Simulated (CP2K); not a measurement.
# C4H6F8O3Ru (SMILES [OH2]->[Ru]12(<-[OH2])(<-[OH2])(<-[C](F)(F)=[C]->1(F)F)<-[C](F)(F)=[C]->2(F)F) at GFN1-xTB

What is the energy difference between two shapes of C4H6F8O3Ru at GFN1-xTB? Input form: an ASE script.

Program for the calculation: CP2K 2026.2.

3 further runs of the same task are left out: 1 that didn't finish, 2 set aside as unsound or not needed.

## 1. The molecule

C4H6F8O3Ru: 22 atoms, total charge 0, spin state singlet. SMILES: `[OH2]->[Ru]12(<-[OH2])(<-[OH2])(<-[C](F)(F)=[C]->1(F)F)<-[C](F)(F)=[C]->2(F)F`. The shape comes from GFN2-xTB, which is rough for such elements, and wasn't checked as a minimum. This is one conformer, not always the lowest.

Some bond lengths: Ru1–O2 2.260 Å, Ru1–O5 2.215 Å, Ru1–O8 2.401 Å, Ru1–C11 2.003 Å, C11–F12 1.362 Å, C11–F13 1.342 Å, Ru1–C14 1.989 Å, C11–C14 1.436 Å, C14–F15 1.372 Å, C14–F16 1.368 Å, Ru1–C17 2.003 Å, C17–F18 1.342 Å, C17–F19 1.362 Å, Ru1–C20 1.989 Å, C17–C20 1.436 Å, C20–F21 1.368 Å. Some angles: O2–Ru1–O5 178.0°, O2–Ru1–O8 89.0°, O2–Ru1–C11 90.3°, O2–Ru1–C14 90.3°, O2–Ru1–C17 90.3°, O2–Ru1–C20 90.3°, O5–Ru1–O8 89.0°, O5–Ru1–C11 91.1°, O5–Ru1–C14 89.7°, O5–Ru1–C17 91.1°.

## 2. Energy and gradient at GFN1-xTB

molecule.xyz reads:

```xyz
22

Ru    -0.007920     0.080350    -0.032230
O      0.198890    -1.951800    -0.998540
H     -0.523020    -2.542400    -0.734650
H      1.024970    -2.384980    -0.735290
O     -0.212350     2.104720     0.843930
H     -1.048450     2.535600     0.616220
H      0.514720     2.696850     0.604590
O     -0.087470     1.066280    -2.219920
H     -0.822080     0.639160    -2.674640
H      0.723310     0.791710    -2.662790
C      1.521320    -0.336040     1.192180
F      1.784850    -1.661230     1.363620
F      1.618360     0.301870     2.368950
C      1.969930     0.286690    -0.021380
F      2.729500    -0.465070    -0.882310
F      2.519860     1.537070     0.057320
C     -1.443160    -0.627870     1.171550
F     -1.678420    -0.022360     2.346170
F     -1.446650    -1.979110     1.341260
C     -1.988160    -0.102050    -0.048540
F     -2.771590     1.017690     0.023020
F     -2.576440    -0.985070    -0.918530
```

job.py reads:

```python
import numpy as np
from ase.io import read
from ase.calculators.cp2k import CP2K

atoms = read("molecule.xyz")
atoms.set_cell([21.5, 21.2, 21.0])
atoms.center()
template = """
&FORCE_EVAL
 METHOD Quickstep
 &DFT
  CHARGE 0
  MULTIPLICITY 1
  &QS
   METHOD XTB
   EPS_DEFAULT 1.0E-10
   &XTB
    GFN_TYPE TBLITE
    &TBLITE
     METHOD GFN1
    &END TBLITE
    CHECK_ATOMIC_CHARGES F
   &END XTB
  &END QS
  &POISSON
   PERIODIC NONE
   POISSON_SOLVER ANALYTIC
  &END POISSON
  &SCF
   SCF_GUESS ATOMIC
   EPS_SCF 1.0E-06
   MAX_SCF 150
   ADDED_MOS 8
   &DIAGONALIZATION
    ALGORITHM STANDARD
   &END DIAGONALIZATION
   &MIXING
    METHOD DIRECT_P_MIXING
    ALPHA 0.4
   &END MIXING
   &SMEAR ON
    METHOD FERMI_DIRAC
    ELECTRONIC_TEMPERATURE [K] 300
   &END SMEAR
  &END SCF
  &PRINT
   &MOMENTS
    PERIODIC F
    REFERENCE COM
    MAX_MOMENT 1
   &END MOMENTS
   &MO ON
    ENERGIES T
    OCCUPATION_NUMBERS T
    NDIGITS 6
    &EACH
     QS_SCF 0
    &END EACH
    ADD_LAST NUMERIC
   &END MO
   &HIRSHFELD OFF
   &END HIRSHFELD
  &END PRINT
 &END DFT
 &SUBSYS
 &END SUBSYS
&END FORCE_EVAL
"""
calculator = CP2K(command="cp2k.psmp -s", label="job", inp=template, basis_set=None, basis_set_file=None, potential_file=None, pseudo_potential=None, xc=None, cutoff=None, max_scf=None, charge=None, uks=False,
            force_eval_method=None, print_level="LOW", poisson_solver=None, stress_tensor=False)
atoms.calc = calculator
e = atoms.get_potential_energy()
f = atoms.get_forces()
print(f"energy = {e:.6f} eV")
print("forces (eV/angstrom):")
for s, v in zip(atoms.get_chemical_symbols(), f):
    print(f"{s:2s} {v[0]:10.5f} {v[1]:10.5f} {v[2]:10.5f}")
```

Command:

```console
OMP_NUM_THREADS=1 python job.py
```

Output:

```text
energy = -1910.519548 eV
forces (eV/angstrom):
Ru   -0.03388    0.38689   -0.76101
O    -0.00865    0.04026    0.32686
H     0.19342    0.18685   -0.04156
H    -0.22266    0.14211   -0.03877
O     0.00308   -0.04655   -0.14847
H     0.24453   -0.14329    0.01917
H    -0.21081   -0.19090    0.02481
O     0.00811   -0.04917   -0.32962
H     0.16245    0.09116    0.00267
H    -0.17815    0.05778    0.00074
C     1.79911   -0.43334    0.96149
F    -0.39823    0.95019   -0.16986
F    -0.26877   -0.43370   -0.81190
C     1.70717    0.17519   -0.11958
F    -0.67398    0.47623    0.63085
F    -0.50858   -0.81218   -0.00696
C    -1.69399   -0.77166    0.93881
F     0.35941   -0.37270   -0.80946
F     0.20933    1.00722   -0.16584
C    -1.70511   -0.16162   -0.14189
F     0.65696   -0.69627    0.00042
F     0.55923    0.59749    0.63910
```

job.out, shortened:

```text
CP2K| version string:                                       CP2K version 2026.2
[...]
 GLOBAL| Method name                                                        CP2K
[...]
 GLOBAL| Run type                                                   ENERGY_FORCE
[...]
 *** WARNING in qs_kind_types.F:2330 :: Information provided in the input ***
 *** file regarding BASIS for KIND <Ru> will be ignored!                  ***
 *** WARNING in qs_kind_types.F:2330 :: Information provided in the input ***
 *** file regarding BASIS for KIND <O> will be ignored!                   ***
 *** WARNING in qs_kind_types.F:2330 :: Information provided in the input ***
 *** file regarding BASIS for KIND <H> will be ignored!                   ***
 *** WARNING in qs_kind_types.F:2330 :: Information provided in the input ***
 *** file regarding BASIS for KIND <C> will be ignored!                   ***
 *** WARNING in qs_kind_types.F:2330 :: Information provided in the input ***
[... 76 lines left out ...]
  *** SCF run converged in    14 steps ***
[...]
 ENERGY| Total FORCE_EVAL ( QS ) energy [hartree]            -70.210304560662095
[...]
```

It took 0.99 s on 1 thread of Arm Neoverse V1, shared host; peak memory 0.14 GiB.

## 3. The distorted shape at the same level

molecule.xyz reads:

```xyz
22

Ru    -0.110392     0.088952    -0.009102
O      0.170783    -2.015611    -0.964010
H     -0.472480    -2.582850    -0.631528
H      1.005222    -2.387712    -0.703519
O     -0.267865     2.064249     0.819544
H     -1.005611     2.442412     0.623328
H      0.482230     2.752065     0.576277
O     -0.019491     1.048249    -2.281927
H     -0.852659     0.623308    -2.576945
H      0.758880     0.758266    -2.621982
C      1.512158    -0.389288     1.272564
F      1.692851    -1.636820     1.394340
F      1.540847     0.381762     2.389091
C      1.943175     0.232498     0.057847
F      2.682891    -0.412203    -0.841642
F      2.522426     1.508026     0.062049
C     -1.404167    -0.626533     1.170977
F     -1.646594     0.005926     2.442203
F     -1.463010    -1.903267     1.304279
C     -1.879585    -0.066730    -0.011000
F     -2.699220     1.033921     0.187600
F     -2.543378    -0.999699    -0.891176
```

cp2k_ase.py reads:

```python
import numpy as np
from ase.io import read
from ase.calculators.cp2k import CP2K

atoms = read("molecule.xyz")
atoms.set_cell([21.4, 21.3, 21.1])
atoms.center()
cp2k_input = """
&FORCE_EVAL
  METHOD QS
  &DFT
    &QS
      METHOD XTB
      EPS_DEFAULT 1.0E-10
      &XTB
        GFN_TYPE TBLITE
        &TBLITE
          METHOD GFN1
        &END TBLITE
        CHECK_ATOMIC_CHARGES F
      &END XTB
    &END QS
    &POISSON
      PERIODIC NONE
      POISSON_SOLVER ANALYTIC
    &END POISSON
    &SCF
      SCF_GUESS ATOMIC
      EPS_SCF 1.0E-06
      MAX_SCF 150
      ADDED_MOS 8
      &DIAGONALIZATION
        ALGORITHM STANDARD
      &END DIAGONALIZATION
      &MIXING
        METHOD DIRECT_P_MIXING
        ALPHA 0.4
      &END MIXING
      &SMEAR ON
        METHOD FERMI_DIRAC
        ELECTRONIC_TEMPERATURE [K] 300
      &END SMEAR
    &END SCF
    &PRINT
      &MOMENTS
        PERIODIC F
        REFERENCE COM
        MAX_MOMENT 1
      &END MOMENTS
      &MO ON
        ENERGIES T
        OCCUPATION_NUMBERS T
        NDIGITS 6
        &EACH
          QS_SCF 0
        &END EACH
        ADD_LAST NUMERIC
      &END MO
      &HIRSHFELD OFF
      &END HIRSHFELD
    &END PRINT
  &END DFT
  &SUBSYS
  &END SUBSYS
&END FORCE_EVAL
"""
calc = CP2K(command="cp2k.psmp -s", label="qs", inp=cp2k_input, basis_set=None, basis_set_file=None, potential_file=None, pseudo_potential=None, xc=None, cutoff=None, max_scf=None, charge=None, uks=False,
            force_eval_method=None, print_level="LOW", poisson_solver=None, stress_tensor=False)
atoms.calc = calc
e = atoms.get_potential_energy()
f = atoms.get_forces()
print(f"energy = {e:.6f} eV")
print("forces (eV/angstrom):")
for s, v in zip(atoms.get_chemical_symbols(), f):
    print(f"{s:2s} {v[0]:10.5f} {v[1]:10.5f} {v[2]:10.5f}")
```

Command:

```console
OMP_NUM_THREADS=1 python cp2k_ase.py
```

Output:

```text
energy = -1908.221679 eV
forces (eV/angstrom):
Ru    9.90692    1.02413   -1.44266
O     1.07777    2.01410   -0.60864
H    -1.78423   -1.40448    0.73900
H     0.56790   -0.16223    0.07588
O     8.89199   -1.41819    1.15596
H    -7.02213    3.42618   -1.75978
H    -1.93344   -2.13914    0.64544
O    -3.99611    1.28699    1.76931
H     1.21878    0.20487   -0.17392
H     2.76564   -1.48286   -1.77766
C     0.76626    3.98223   -0.99382
F     0.10629   -2.30728    0.88751
F    -0.16040   -1.21304   -0.68235
C     1.05613    1.70934    0.04347
F    -0.26526   -0.89286   -0.06345
F    -1.13159   -1.03867    0.61618
C    -2.70726    0.64085    4.62492
F     0.66299   -1.22577   -2.54544
F     0.37519   -1.54043    0.53521
C    -9.96800   -0.21812   -1.62944
F     0.56945   -0.89161   -0.70577
F     1.00312    1.64596    1.29005
```

qs.out, shortened:

```text
CP2K| version string:                                       CP2K version 2026.2
[...]
 GLOBAL| Method name                                                        CP2K
[...]
 GLOBAL| Run type                                                   ENERGY_FORCE
[...]
 *** WARNING in qs_kind_types.F:2330 :: Information provided in the input ***
 *** file regarding BASIS for KIND <Ru> will be ignored!                  ***
 *** WARNING in qs_kind_types.F:2330 :: Information provided in the input ***
 *** file regarding BASIS for KIND <O> will be ignored!                   ***
 *** WARNING in qs_kind_types.F:2330 :: Information provided in the input ***
 *** file regarding BASIS for KIND <H> will be ignored!                   ***
 *** WARNING in qs_kind_types.F:2330 :: Information provided in the input ***
 *** file regarding BASIS for KIND <C> will be ignored!                   ***
 *** WARNING in qs_kind_types.F:2330 :: Information provided in the input ***
[... 77 lines left out ...]
  *** SCF run converged in    15 steps ***
[...]
 ENERGY| Total FORCE_EVAL ( QS ) energy [hartree]            -70.125859431694977
[...]
```

Run time: 0.99 s. Hardware: 1 thread of Arm Neoverse V1, shared host; peak memory 0.14 GiB.

## 4. Results

At GFN1-xTB:

| quantity | value |
| --- | --- |
| first shape: total energy | -70.21030 Eh |
| first shape: dipole moment (from atomic charges alone) | 4.20 D |
| first shape: HOMO energy | -11.88 eV |
| first shape: LUMO energy | -10.19 eV |
| first shape: HOMO–LUMO gap | 1.69 eV |
| first shape: dispersion energy | -30.21 kJ/mol |
| distorted shape: total energy | -70.12586 Eh |
| distorted shape: dipole moment (from atomic charges alone) | 3.54 D |
| distorted shape: HOMO energy | -12.06 eV |
| distorted shape: LUMO energy | -10.30 eV |
| distorted shape: HOMO–LUMO gap | 1.77 eV |
| distorted shape: dispersion energy | -30.51 kJ/mol |
| energy change with the atoms displaced | 2.298 eV |

**Reading.** With the atoms displaced the energy rises by 2.30 eV (53 kcal/mol). The first shape isn't relaxed at this level, so the change isn't measured from a minimum. The dipole (first shape) comes from point charges on the atoms alone, without atomic dipoles, so it is partial. The dipole (distorted shape) comes from point charges on the atoms alone, without atomic dipoles, so it is partial.
